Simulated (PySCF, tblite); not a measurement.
# C₆H₁₅BFN: geometry, infrared bands and NMR shifts

What infrared bands and NMR shifts should C₆H₁₅BFN (`CC[C@H]([BH2-][NH2+]C)/C=C\F`) show?

Programs: tblite 0.8.0 and PySCF 2.14.0, with density-fitted response routines of our own. Each step states its level of theory. These are calculated values for one molecule in the gas phase, unless marked as measured. Atoms count from 0, in the outputs and in this text.

### 1 The molecule as given

24 atoms, charge 0, multiplicity 1; geometry from: force field or distance geometry start.

Bonds of the start (Å): C0–C1 1.51, C1–C2 1.55, C2–B3 1.61, B3–N4 1.55, N4–C5 1.46, C2–C6 1.51, C6–C7 1.34, C7–F8 1.36, C0–H9 1.12, C0–H10 1.12, C0–H11 1.11, C1–H12 1.13, C1–H13 1.11, C2–H14 1.12, B3–H15 1.21, B3–H16 1.19, N4–H17 1.04, N4–H18 1.05, C5–H19 1.12, C5–H20 1.10, C5–H21 1.12, C6–H22 1.09, C7–H23 1.08.

### 2 Optimising the geometry with GFN2-xTB

The job: settings as JSON, then the geometry in Å.

```
{"job": {"kind": "relax", "xc": "GFN2-xTB", "basis": "xTB"}, "charge": 0, "multiplicity": 1}
C     -2.978900    -0.018700    -0.892400
C     -1.687100    -0.797600    -0.771300
C     -0.524500     0.060200    -0.202100
B      0.867400    -0.742800    -0.268300
N      2.059400     0.178700     0.077500
C      3.330900    -0.529700    -0.055600
C     -0.822400     0.477500     1.218400
C     -0.842600     1.757600     1.622600
F     -0.613300     2.769100     0.749900
H     -3.351200     0.313600     0.110200
H     -3.769300    -0.664900    -1.348700
H     -2.844100     0.869400    -1.540100
H     -1.857700    -1.683700    -0.096000
H     -1.407900    -1.177800    -1.776400
H     -0.425300     0.962500    -0.861000
H      0.831800    -1.655900     0.529800
H      1.013800    -1.201500    -1.351700
H      1.968300     0.529600     1.049800
H      2.062200     0.996400    -0.582700
H      3.384600    -1.388300     0.657100
H      3.485600    -0.884400    -1.089900
H      4.170100     0.163300     0.197600
H     -0.999100    -0.293500     1.974300
H     -1.062200     1.980700     2.656600
```

On the command line:

```bash
OMP_NUM_THREADS=1 python probes_run.py task.json out
```

The driver reads the jobs from task.json and runs them one after another.

**Question.** This job is followed by: GFN2-xTB harmonic vibrations, gas phase; GIAO PBE0/pcSseg-1 NMR shielding, non-relativistic, gas phase. Predict these results of the whole session: strongest single infrared mode (GFN2-xTB); zero-point energy (GFN2-xTB); ¹³C shifts against TMS (PBE0/pcSseg-1); ¹H shifts against TMS (PBE0/pcSseg-1, means over atoms taken as alike); ¹¹B shifts against BF3·OEt2 (PBE0/pcSseg-1); ¹⁵N shifts against NH3 (PBE0/pcSseg-1); ¹⁹F shifts against CFCl3 (PBE0/pcSseg-1); surface potential, least and greatest.

As calculated:

| quantity | value |
| --- | --- |
| strongest single infrared mode (GFN2-xTB) | 2463 cm⁻¹, 223 km/mol |
| zero-point energy (GFN2-xTB) | 129.4 kcal/mol |
| ¹³C shifts against TMS (PBE0/pcSseg-1) | 152.7, 136.2, 37.0, 33.1, 30.6, 18.6 ppm |
| ¹H shifts against TMS (PBE0/pcSseg-1, means over atoms taken as alike) | 6.97, 5.33, 3.40, 2.75, 2.67, 2.00, 1.69, 1.57, 1.48, 1.19, 1.04 ppm |
| ¹¹B shifts against BF3·OEt2 (PBE0/pcSseg-1) | -15.9 ppm |
| ¹⁵N shifts against NH3 (PBE0/pcSseg-1) | 52.9 ppm |
| ¹⁹F shifts against CFCl3 (PBE0/pcSseg-1) | -150.1 ppm |
| surface potential, least and greatest | -1.28 V and 1.97 V |

The optimisation took 84 steps and gained 0.498 eV; among the close pairs (by a distance rule), B3–N4 changed most, from 1.546 to 1.629 Å. No mode is imaginary among the 66: a minimum at this level. The strongest single mode, at 2463 cm⁻¹, moves mainly H15. Unscaled tight-binding wavenumbers are off by several per cent, some by more. Its intensities can rank the bands wrongly. At PBE0/pcSseg-1: The widest tensor belongs to C6: span 208 ppm, with a paramagnetic part of -211 ppm.

Wall-clock times with 24 atoms in the input: PBE0/pcSseg-1 NMR shielding in PySCF, 71 s, on one thread of Arm Neoverse V1. Time covers all that its run computed. The hosts were shared, so the times are rough.
